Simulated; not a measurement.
# WBrF4: from a guess to a relaxed structure, part 2 of 4

Where does this trial cell of WBrF4 go when cell and atoms are let free?

DFT PBE, scalar-relativistic, plane waves, PAW. The steps go on from the part before.

## (3) Coarse relaxation

File input.yaml:

```yaml
crystal:
  lattice:
    - [0.0, 3.81404768, 3.81404768]
    - [3.81404768, 0.0, 3.81404768]
    - [3.81404768, 3.81404768, 0.0]
  atoms:
    - { symbol: W, position: [0.5, 0.5, 0.5] }
    - { symbol: Br, position: [0.0, 0.0, 0.0] }
    - { symbol: F, position: [0.61899999, 0.127, 0.127] }
    - { symbol: F, position: [0.127, 0.127, 0.127] }
    - { symbol: F, position: [0.127, 0.61899999, 0.127] }
    - { symbol: F, position: [0.127, 0.127, 0.61899999] }
basis:
  ecutwfc: 420
kpoints:
  mp_grid: { grid: [4, 4, 4] }
hamiltonian:
  xc: pbe
scf:
  occupations: { method: gaussian, width: 0.1 }
  lower_state_search: "off"
output:
  forces: true
  stress: true
  eigenvalues: true
  populations: true
magnetization:
  spin_polarized: true
relax:
  adjacent_minimum: "off"
  f_tol: 0.04
  max_steps: 70
  cell: { stress_tol: 0.4 }
```

The run is started by

```console
$ dft run input.yaml --threads 1 --pin off --max-ram 2560MiB --backend cpu --events-out ev --progress --plain --runs-dir out
```

Output:

```text
Warning: RAYON_NUM_THREADS=1 ignored (pool sized by the plan → 1); use --threads N
band count auto-derived: 33 (N_el = 49.0; filled up to band 25; 31 by the electrons, moments and atoms)
Engine: dft, x86_64-unknown-linux-gnu
Pseudopotentials: kind: paw
Pseudopotential: W, paw, valence charge 14, recommended cutoff 420 eV (normal), W.paw
Pseudopotential: Br, paw, valence charge 7, recommended cutoff 420 eV (normal), Br.paw
Pseudopotential: F, paw, valence charge 7, recommended cutoff 420 eV (normal), F.paw
Functional definition: PBE
  parameter kappa = 0.804
  parameter beta = 0.06672455060314922
  exchange = pbe_x(kappa = kappa, mu = beta*pi^2/3)
  correlation = pbe_c(beta = beta)
Crystal: 6 atoms, lattice volume = 110.966 Å³
Basis set: ecut = 420 eV, 2109 PW (Γ), exchange–correlation on 80×80×80 points (8 copies of the dense FFT grid, shifted against one another)
Bands: 33, of which v1, the nominal top of the filled ones, is band 25 counted from 1 (24 counted from 0)
Symmetry: 24 space group operations
Space group: F-43m (ITA 216), of the structure as read, at distance tolerance 4.8e-5 Å
k-points: 8 of 64 (time reversal used)
Non-local potential: W, projectors of the file, l = 0: 3, l = 1: 2, l = 2: 2, l = 3: 1
Non-local potential: Br, projectors of the file, l = 0: 2, l = 1: 2, l = 2: 2
Non-local potential: F, projectors of the file, l = 0: 2, l = 1: 2, l = 2: 1
PAW form: soft (Blöchl's): semilocal exchange-correlation on the pseudo side does not see the compensation charge
PAW one-centre angular grid: W, 590 points (default); XC on 64 Gauss nodes
PAW one-centre angular grid: Br, 110 points (default); XC on 64 Gauss nodes
PAW one-centre angular grid: F, 110 points (default); XC on 64 Gauss nodes
Initial density: superposition of atomic densities (chi_scale 0.1, normalization cell, long waves kept (reshape's long-wave potential 0.07 eV rms))
Initial wavefunctions: pseudopotential atomic-orbital guess
Functional: x = pbe(κ = 0.804, μ = 0.2195149727645171), c = pbe(β = 0.06672455060314922)
SCF iter   1: F=—  HF=-16399.009833 eV  |F-HF|=—  |Δ(HF+E_count)|=         —  Δρ=1.18e-1 (↑1.18e-1 ↓1.18e-1)  dr2=1.49e2  dr2_m=0.00e0  M=0.000 μB ∫|m|=0.000 μB  β_m=0.30  ethr=3.10e-3  ⟨swp⟩=6.4  Hψ=1217  notcnv=0
preconditioner: auto → Kerker (q_TF=auto, 2.381 Å⁻¹)  [metal: Δε(μ)=0.042 eV  Ē_g=12.128 eV  σ=0.100 eV  W_gap=0.23  n_scr=26 (ndim 8)  ℏωp=22.6 eV  f_vac=0.132  D(μ)=13.55/eV (n_scr^D=180)]
spin=Collinear: Kerker preconditioning applied to the charge; magnetization (m = ρ↑ − ρ↓) channel mixes plain (no charge-response kernel on spin).
SCF iter   2: F=—  HF=-16380.647525 eV  |F-HF|=—  |Δ(HF+E_count)|=    1.84e1  Δρ=3.46e-2 (↑3.46e-2 ↓3.46e-2)  dr2=1.49e1  dr2_m=0.00e0  M=0.000 μB ∫|m|=0.000 μB  β_m=0.34  ethr=3.10e-3  ⟨swp⟩=3.1  Hψ=609  notcnv=0  defer=24
SCF iter   3: F=—  HF=-16378.429825 eV  |F-HF|=—  |Δ(HF+E_count)|=    2.22e0  Δρ=1.75e-2 (↑1.75e-2 ↓1.75e-2)  dr2=4.39e0  dr2_m=0.00e0  M=0.000 μB ∫|m|=0.000 μB  β_m=0.44  ethr=3.10e-3  ⟨swp⟩=2.9  Hψ=531  notcnv=0  defer=15
SCF iter   4: F=—  HF=-16378.098664 eV  |F-HF|=—  |Δ(HF+E_count)|=   3.31e-1  Δρ=2.64e-2 (↑2.64e-2 ↓2.64e-2)  dr2=6.31e0  dr2_m=0.00e0  M=0.000 μB ∫|m|=0.000 μB  β_m=0.54  ethr=3.10e-3  ⟨swp⟩=2.8  Hψ=460  notcnv=0  defer=15
SCF iter   5: F=—  HF=-16378.075194 eV  |F-HF|=—  |Δ(HF+E_count)|=   2.35e-2  Δρ=1.19e-2 (↑1.19e-2 ↓1.19e-2)  dr2=2.32e0  dr2_m=0.00e0  M=0.000 μB ∫|m|=0.000 μB  β_m=0.48  ethr=3.10e-3  ⟨swp⟩=2.2  Hψ=333  notcnv=0  defer=14
SCF iter   6: F=—  HF=-16378.023258 eV  |F-HF|=—  |Δ(HF+E_count)|=   5.19e-2  Δρ=1.12e-2 (↑1.12e-2 ↓1.12e-2)  dr2=1.98e0  dr2_m=0.00e0  M=0.000 μB ∫|m|=0.000 μB  β_m=0.63  ethr=3.10e-3  ⟨swp⟩=1.2  Hψ=321  notcnv=0  defer=13
SCF iter   7: F=—  HF=-16375.864005 eV  |F-HF|=—  |Δ(HF+E_count)|=    2.16e0  Δρ=7.75e-2 (↑7.75e-2 ↓6.49e-2)  dr2=6.14e-1  dr2_m=5.05e0  M=7.000 μB ∫|m|=7.002 μB  ethr=3.10e-3  ⟨swp⟩=1.1  Hψ=252  notcnv=0  defer=13
Mixer restart at iter 7: flushing history
SCF iter   8: F=—  HF=-16380.636884 eV  |F-HF|=—  |Δ(HF+E_count)|=         —  Δρ=2.03e-2 (↑2.03e-2 ↓1.33e-2)  dr2=1.76e0  dr2_m=6.74e-2  M=6.451 μB ∫|m|=6.457 μB  β_m=0.63  ethr=1.25e-3  ⟨swp⟩=4.7  Hψ=1455  notcnv=0  defer=33
SCF iter   9: F=—  HF=-16380.261996 eV  |F-HF|=—  |Δ(HF+E_count)|=   3.75e-1  Δρ=8.75e-3 (↑6.29e-3 ↓8.75e-3)  dr2=1.82e-1  dr2_m=1.82e-2  M=6.430 μB ∫|m|=6.434 μB  β_m=0.74  ethr=1.25e-3  ⟨swp⟩=3.1  Hψ=912  notcnv=0  defer=23
SCF iter  10: F=—  HF=-16380.257360 eV  |F-HF|=—  |Δ(HF+E_count)|=   4.64e-3  Δρ=4.13e-3 (↑4.13e-3 ↓3.53e-3)  dr2=2.75e-2  dr2_m=7.22e-3  M=6.266 μB ∫|m|=6.269 μB  β_m=0.83  ethr=3.71e-4  ⟨swp⟩=2.8  Hψ=930  notcnv=0  defer=23
SCF iter  11: F=—  HF=-16380.269811 eV  |F-HF|=—  |Δ(HF+E_count)|=   1.25e-2  Δρ=4.24e-3 (↑2.30e-3 ↓4.24e-3)  dr2=1.48e-2  dr2_m=6.54e-3  M=6.049 μB ∫|m|=6.052 μB  β_m=0.81  ethr=5.60e-5  ⟨swp⟩=2.0  Hψ=870  notcnv=0  defer=23
SCF iter  12: F=—  HF=-16380.276276 eV  |F-HF|=—  |Δ(HF+E_count)|=   6.46e-3  Δρ=3.77e-3 (↑3.77e-3 ↓2.64e-3)  dr2=3.66e-3  dr2_m=1.03e-2  M=5.856 μB ∫|m|=5.858 μB  β_m=0.91  ethr=3.02e-5  ⟨swp⟩=2.0  Hψ=850  notcnv=0  defer=23
SCF iter  13: F=—  HF=-16380.297734 eV  |F-HF|=—  |Δ(HF+E_count)|=   2.15e-2  Δρ=5.09e-3 (↑4.68e-3 ↓5.09e-3)  dr2=1.67e-3  dr2_m=2.41e-2  M=5.435 μB ∫|m|=5.501 μB  β_m=0.95  ethr=7.46e-6  ⟨swp⟩=2.1  Hψ=898  notcnv=0  defer=23
SCF iter  14: F=—  HF=-16380.317305 eV  |F-HF|=—  |Δ(HF+E_count)|=   1.96e-2  Δρ=5.85e-3 (↑4.76e-3 ↓5.85e-3)  dr2=7.52e-3  dr2_m=2.82e-2  M=5.225 μB ∫|m|=5.553 μB  β_m=0.98  ethr=3.41e-6  ⟨swp⟩=2.1  Hψ=868  notcnv=0  defer=22
SCF iter  15: F=—  HF=-16380.313295 eV  |F-HF|=—  |Δ(HF+E_count)|=   4.01e-3  Δρ=6.07e-3 (↑5.12e-3 ↓6.07e-3)  dr2=1.19e-2  dr2_m=3.08e-2  M=5.258 μB ∫|m|=5.536 μB  β_m=0.94  ethr=3.41e-6  ⟨swp⟩=2.4  Hψ=893  notcnv=0  defer=22
SCF iter  16: F=—  HF=-16380.332519 eV  |F-HF|=—  |Δ(HF+E_count)|=   1.92e-2  Δρ=5.63e-3 (↑4.83e-3 ↓5.63e-3)  dr2=8.04e-3  dr2_m=2.69e-2  M=5.131 μB ∫|m|=5.630 μB  β_m=0.50  ethr=3.41e-6  ⟨swp⟩=2.1  Hψ=843  notcnv=0  defer=22
SCF iter  17: F=—  HF=-16380.343777 eV  |F-HF|=—  |Δ(HF+E_count)|=   1.13e-2  Δρ=4.46e-3 (↑4.11e-3 ↓4.46e-3)  dr2=4.54e-3  dr2_m=1.80e-2  M=5.100 μB ∫|m|=5.688 μB  β_m=0.07  ethr=3.41e-6  ⟨swp⟩=2.1  Hψ=851  notcnv=0  defer=21
SCF iter  18: F=—  HF=-16380.349126 eV  |F-HF|=—  |Δ(HF+E_count)|=   5.35e-3  Δρ=3.57e-3 (↑3.49e-3 ↓3.57e-3)  dr2=2.81e-3  dr2_m=1.21e-2  M=5.095 μB ∫|m|=5.719 μB  β_m=0.13  ethr=3.41e-6  ⟨swp⟩=2.2  Hψ=771  notcnv=0  defer=21
SCF iter  19: F=—  HF=-16380.358548 eV  |F-HF|=—  |Δ(HF+E_count)|=   9.42e-3  Δρ=8.15e-4 (↑8.15e-4 ↓6.67e-4)  dr2=6.17e-4  dr2_m=3.51e-4  M=5.073 μB ∫|m|=5.830 μB  β_m=0.69  ethr=3.41e-6  ⟨swp⟩=3.0  Hψ=1059  notcnv=0  defer=21
SCF iter  20: F=—  HF=-16380.356243 eV  |F-HF|=—  |Δ(HF+E_count)|=   2.30e-3  Δρ=1.76e-3 (↑1.59e-3 ↓1.76e-3)  dr2=4.03e-4  dr2_m=2.78e-3  M=5.091 μB ∫|m|=5.766 μB  β_m=0.84  ethr=1.26e-6  ⟨swp⟩=3.1  Hψ=1113  notcnv=0  defer=21  recentre
SCF iter  21: F=—  HF=-16380.355339 eV  |F-HF|=—  |Δ(HF+E_count)|=   9.04e-4  Δρ=1.78e-3 (↑1.71e-3 ↓1.78e-3)  dr2=3.84e-4  dr2_m=3.07e-3  M=5.036 μB ∫|m|=5.904 μB  β_m=0.67  ethr=8.22e-7  ⟨swp⟩=3.1  Hψ=1126  notcnv=0  defer=21
SCF iter  22: F=—  HF=-16380.358679 eV  |F-HF|=—  |Δ(HF+E_count)|=   3.34e-3  Δρ=4.71e-4 (↑3.92e-4 ↓4.71e-4)  dr2=5.60e-5  dr2_m=1.85e-4  M=5.067 μB ∫|m|=5.842 μB  β_m=0.65  ethr=7.83e-7  ⟨swp⟩=3.0  Hψ=1108  notcnv=0  defer=21
SCF iter  23: F=—  HF=-16380.358891 eV  |F-HF|=—  |Δ(HF+E_count)|=   2.12e-4  Δρ=3.23e-5 (↑3.23e-5 ↓2.60e-5)  dr2=5.78e-6  dr2_m=3.02e-7  M=5.075 μB ∫|m|=5.824 μB  β_m=0.82  ethr=1.14e-7  ⟨swp⟩=3.0  Hψ=866  notcnv=0  defer=21
SCF iter  24: F=—  HF=-16380.358896 eV  |F-HF|=—  |Δ(HF+E_count)|=   4.29e-6  Δρ=6.67e-5 (↑6.36e-5 ↓6.67e-5)  dr2=1.93e-6  dr2_m=4.19e-6  M=5.076 μB ∫|m|=5.821 μB  β_m=0.82  ethr=1.18e-8  ⟨swp⟩=2.0  Hψ=835  notcnv=0  defer=21
SCF iter  25: F=—  HF=-16380.358901 eV  |F-HF|=—  |Δ(HF+E_count)|=   5.55e-6  Δρ=1.08e-5 (↑1.00e-5 ↓1.08e-5)  dr2=1.70e-7  dr2_m=8.45e-8  M=5.075 μB ∫|m|=5.823 μB  β_m=0.91  ethr=3.94e-9  ⟨swp⟩=2.0  Hψ=817  notcnv=0  defer=21
iter 26 did not close the SCF: its close was put off for a magnetic moment that had not settled (scf_convergence_deferred on its scf_iter line)
SCF iter  26: F=-16380.358901 eV  HF=-16380.358901 eV  |F-HF|=2.41e-8  |Δ(HF+E_count)|=   3.21e-7  Δρ=4.93e-6 (↑4.40e-6 ↓4.93e-6)  dr2=2.05e-8  dr2_m=1.93e-8  M=5.075 μB ∫|m|=5.824 μB  β_m=0.96  ethr=2.04e-10  ⟨swp⟩=10.0  Hψ=2583  notcnv=0
iter 27 did not close the SCF: its close was put off until two iterations running show no level that it waits for move by more than its bar (scf_convergence_deferred on its scf_iter line)
SCF iter  27: F=-16380.358901 eV  HF=-16380.358901 eV  |F-HF|=1.75e-9  |Δ(HF+E_count)|=   4.09e-8  Δρ=5.35e-7 (↑5.35e-7 ↓5.24e-7)  dr2=8.90e-10  dr2_m=1.40e-10  M=5.075 μB ∫|m|=5.824 μB  β_m=0.98  ethr=4.18e-11  ⟨swp⟩=2.9  Hψ=1768  notcnv=0
SCF iter  28: F=-16380.358901 eV  HF=-16380.358901 eV  |F-HF|=4.37e-11  |Δ(HF+E_count)|=   2.25e-9  Δρ=1.27e-7 (↑1.27e-7 ↓1.20e-7)  dr2=1.06e-10  dr2_m=3.91e-12  M=5.075 μB ∫|m|=5.824 μB  ethr=1.82e-12  ⟨swp⟩=1.0  Hψ=1345  notcnv=0
SCF 1 converged in 28 iterations: F = -16380.358901 eV  dr2 = 1.06e-10
relax step   1: F+E_penalty+E_count = -16380.35890142 eV  Δ(F+E_penalty+E_count) = +0.000e0 eV  max|allowed force component| = 4.668e0 eV/Å  Δτ_max = 0.0000 Å  P = +31.115 GPa  Ω = 110.966 Å³  (28 SCF iters, dr2 threshold 1.00e-7 eV, accepted)
[... from here on, the SCF cycles and remarks between the steps are left out ...]
relax step   2: F+E_penalty+E_count = -16383.40971203 eV  Δ(F+E_penalty+E_count) = -3.051e0 eV  max|allowed force component| = 2.225e0 eV/Å  Δτ_max = 0.0368 Å  P = +11.939 GPa  Ω = 128.291 Å³  energy of the carried Pulay correction = -4.428e-2 eV  (14 SCF iters, dr2 threshold 6.00e-7 eV, accepted)
relax step   3: F+E_penalty+E_count = -16384.61808595 eV  Δ(F+E_penalty+E_count) = -1.208e0 eV  max|allowed force component| = 6.840e-1 eV/Å  Δτ_max = 0.1128 Å  P = +4.724 GPa  Ω = 129.539 Å³  energy of the carried Pulay correction = -4.723e-2 eV  (23 SCF iters, dr2 threshold 6.00e-7 eV, accepted)
relax step   4: F+E_penalty+E_count = -16384.79888257 eV  Δ(F+E_penalty+E_count) = -1.808e-1 eV  max|allowed force component| = 2.089e-1 eV/Å  Δτ_max = 0.0281 Å  P = +0.610 GPa  Ω = 136.046 Å³  energy of the carried Pulay correction = -6.210e-2 eV  (19 SCF iters, dr2 threshold 6.00e-7 eV, accepted)
relax step   5: F+E_penalty+E_count = -16384.82126555 eV  Δ(F+E_penalty+E_count) = -2.238e-2 eV  max|allowed force component| = 1.467e-2 eV/Å  Δτ_max = 0.0279 Å  P = +0.263 GPa  Ω = 134.949 Å³  energy of the carried Pulay correction = -5.965e-2 eV  (14 SCF iters, dr2 threshold 6.00e-7 eV, accepted)
relax step   6: F+E_penalty+E_count = -16385.04127603 eV  Δ(F+E_penalty+E_count) = -2.200e-1 eV  max|allowed force component| = 1.549e-2 eV/Å  Δτ_max = 0.0000 Å  P = +2.767 GPa  Ω = 134.949 Å³  stress off target by 2.77e0 GPa  SCF on the basis re-selected at this cell (its energy is not comparable with the rows above)  (16 SCF iters)
relax step   7: F+E_penalty+E_count = -16385.11941507 eV  Δ(F+E_penalty+E_count) = -7.814e-2 eV  max|allowed force component| = 5.824e-3 eV/Å  Δτ_max = 0.0240 Å  P = +1.185 GPa  Ω = 143.789 Å³  energy of the carried Pulay correction = -2.770e-2 eV  (19 SCF iters, dr2 threshold 6.00e-7 eV, accepted)
relax step   8: F+E_penalty+E_count = -16385.11334609 eV  Δ(F+E_penalty+E_count) = +6.069e-3 eV  max|allowed force component| = 1.447e-2 eV/Å  Δτ_max = 0.0239 Å  P = +0.015 GPa  Ω = 151.758 Å³  energy of the carried Pulay correction = -6.694e-2 eV  (17 SCF iters, dr2 threshold 6.00e-7 eV, accepted)
relax step   9: F+E_penalty+E_count = -16385.19107525 eV  Δ(F+E_penalty+E_count) = -7.773e-2 eV  max|allowed force component| = 1.244e-2 eV/Å  Δτ_max = 0.0000 Å  P = +0.395 GPa  Ω = 151.758 Å³  stress off target by 3.95e-1 GPa  SCF on the basis re-selected at this cell (its energy is not comparable with the rows above)  (10 SCF iters)
basis re-selected at this cell: Δ(F+E_penalty+E_count) = -7.773e-2 eV, ΔP = +0.379 GPa vs the last step (what re-selecting the basis moved, of the pressure what is left beyond the Pulay correction that the steps carried, after the strain that the cell walked since its last selection, with what the two solves' SCF thresholds leave and, on support functions, any second-order correction that the steps lacked; it is no measure of the basis error at this ecutwfc). The dense FFT grid was sized anew with the basis: this SCF ran on 45×45×45 points, the steps before it on 40×40×40, so part of this shift can come from that change (see relax.cell in the input reference). This SCF's stress stands 3.95e-1 GPa from its target on what of the cell is left free (relax.cell.stress_tol is 4.00e-1 GPa) and its largest allowed force component is 1.24e-2 eV/Å (relax.f_tol is 4.00e-2 eV/Å): within both
SCF converged after 10 iterations
Magnetization: 3.4907 μB (26.2454 up, 22.7546 down)
Absolute magnetization: 6.5897 μB (∫|ρ↑−ρ↓|, with the PAW one-centre terms)
Spin contamination: 1.6050 ħ² per cell (⟨S²⟩ above its minimum at these occupations)
Per-site moments (μB) at R_I (Å): [(4.1605866733372485, 1.4357171827633606), (-0.4802704951065207, 0.8405406207111668), (-0.14977782753783359, 0.840540620711167), (-0.14977782753783353, 0.8405406207111668), (-0.14977782753783364, 0.840540620711167), (-0.14977782753783386, 0.8405406207111668)]
Free energy (F): -16385.191075 eV
Harris-Foulkes:  -16385.191075 eV  (|F-HF|=1.22e-9)
Internal energy: -16385.102811 eV  (E = F + TS)
E sigma→0 (E₀):  -16385.146943 eV
Entropy (-TS):   -0.088265 eV (-14.711 meV/atom)
Fermi energy:    1.516539 eV
--- Per-component energies (eV) ---
  E_band       = -608.816959
  E_kinetic    = 1387.614029
  E_local      = -4815.640348  (includes V_loc(G=0)·N_el)
  E_nonlocal   = 372.056133
  E_hartree    = 1790.053663
  E_xc         = -836.355325
  E_vxc        = -733.178947  (∫ρ·V_xc dr)
  E_paw        = -11610.775158  (= ΣΔE_a)
  E_vpaw       = -399.782512  (= ΣTr[D̂ρ^β])
  E_aug_tail   = 0.007956  (compensation charges beyond the density's cutoff)
  E_ewald      = -2672.063761
  E_smearing   = -0.088265  (= −TS)
  E_closure    = 0.000000  (closes the sum)
  Σ components = -16385.191075   (vs F -16385.191075, Δ=0.00e0)
--- Forces (eV/Å), atoms counted from 1 ---
  atom   1  W      0.00000000    -0.00000000    -0.00000000
  atom   2  Br    -0.00000000     0.00000000     0.00000000
  atom   3  F     -0.01243770     0.01243770     0.01243770
  atom   4  F     -0.01243770    -0.01243770    -0.01243770
  atom   5  F      0.01243770    -0.01243770     0.01243770
  atom   6  F      0.01243770     0.01243770    -0.01243770
  max |Σ_I F_I| component: 2.90e-16 eV/Å
--- Stress (GPa, compression-positive) ---
        0.394773       0.000000       0.000000
        0.000000       0.394773      -0.000000
        0.000000      -0.000000       0.394773
  P = ⅓ Tr σ = 0.3948 GPa (3.948 kbar)
--- Band table (eV; the first three rows and the last of 16) ---
  k-point 0 ↑: bands = ["-72.5256", "-37.0316", "-37.0316", "-37.0316", "-21.2947", "-20.5642", "-20.5642", "-20.5642", "-14.2177", "-4.5847", "-4.5847", "-4.5847", "-2.2036", "-2.2036", "-1.8505", "-1.8505", "-1.8505", "-1.6541", "-1.2926", "-1.2926", "-1.2926", "0.4696", "1.3192", "1.3192", "1.3192", "1.5535", "1.5535", "2.1653", "2.1653", "2.1653", "7.0604", "7.0604", "7.0604"]
[... 3 lines left out ...]
--- Relaxed structure (7 steps of the walk, 7 accepted, 2 SCFs on fresh bases) ---
  F+E_penalty+E_count = -16385.19107525 eV   max|allowed force component| = 1.244e-2 eV/Å   (the final SCF, on the basis selected at the relaxed cell)
  cell:  # Å, volume = 151.7578 Å³
    - [-1.7833802115134574e-34, 4.233572507454131, 4.233572507454131]
    - [4.233572507454131, -1.7719156244394416e-32, 4.233572507454131]
    - [4.233572507454131, 4.233572507454131, -1.5184208658028858e-32]
  atoms:
    - { symbol: W, position: [0.49999999999999994, 0.49999999999999994, 0.49999999999999994] }
    - { symbol: Br, position: [3.776547555763005e-17, 3.7765475557630024e-17, 3.640100115548244e-17] }
    - { symbol: F, position: [0.5831705618681885, 0.1389431460439372, 0.13894314604393715] }
    - { symbol: F, position: [0.1389431460439372, 0.1389431460439372, 0.1389431460439372] }
    - { symbol: F, position: [0.1389431460439372, 0.5831705618681885, 0.13894314604393715] }
    - { symbol: F, position: [0.1389431460439372, 0.1389431460439372, 0.5831705618681885] }
--- Löwdin populations: 6 sites ---
  site symbol       q [e]    m [muB]
     0      W     13.2554     5.0453
     1     Br      5.7957    -0.9299
     2      F      7.4277    -0.1565
     3      F      7.4277    -0.1565
     4      F      7.4277    -0.1565
     5      F      7.4277    -0.1565
  spilling = 0.004863 (of n_electrons = 49.000000)
```

It took 2.7 min on 1 thread of AMD EPYC (Zen 3), shared host; peak memory 0.45 GiB.

Step by step:

| step | E - E(step 1) (eV/cell) | largest force component (eV/Å) | pressure (GPa) | volume (Å³) |
| --- | --- | --- | --- | --- |
| 1 | 0.0000 | 4.6676 | 31.11 | 110.97 |
| 2 | -3.0508 | 2.2253 | 11.94 | 128.29 |
| 3 | -4.2592 | 0.6840 | 4.72 | 129.54 |
| 4 | -4.4400 | 0.2089 | 0.61 | 136.05 |
| 5 | -4.4624 | 0.0147 | 0.26 | 134.95 |
| 6 | -4.6824 | 0.0155 | 2.77 | 134.95 |
| 7 | -4.7605 | 0.0058 | 1.19 | 143.79 |
| 8 | -4.7544 | 0.0145 | 0.02 | 151.76 |
| 9 | -4.8322 | 0.0124 | 0.39 | 151.76 |

Step 1 is the start. Steps 6, 9 each repeat the geometry before them on a plane-wave basis chosen anew, so the energy can jump there without any move. The walk judges its steps with a correction for the finite basis (Pulay term) that this column leaves out, so accepted steps can climb here and lower ones be refused.

Lengths and angles in the start's conventional setting:

|  | before | after | change |
| --- | --- | --- | --- |
| a (Å) | 7.628 | 8.467 | +11.0 % |
| b (Å) | 7.628 | 8.467 | +11.0 % |
| c (Å) | 7.628 | 8.467 | +11.0 % |
| volume (Å³/atom) | 18.49 | 25.29 | +36.8 % |
| shortest distance (Å) | 1.678 | 2.038 | +21.4 % |
| space group (0.01 Å) | F-43m | F-43m | same |


The run keeps the 24 symmetry operations of the start, so it could not have lowered the symmetry.

Site by site:

| atom | moment in the atom's sphere (μB) | Löwdin electrons |
| --- | --- | --- |
| W1 | 4.16 | 13.26 |
| Br2 | -0.48 | 5.80 |
| F3 | -0.15 | 7.43 |
| F4 | -0.15 | 7.43 |
| F5 | -0.15 | 7.43 |
| F6 | -0.15 | 7.43 |

The Löwdin counts miss 0.24 of the 49 electrons, which the atomic orbitals do not span, so they are no charges.

[end of part 2 of 4]
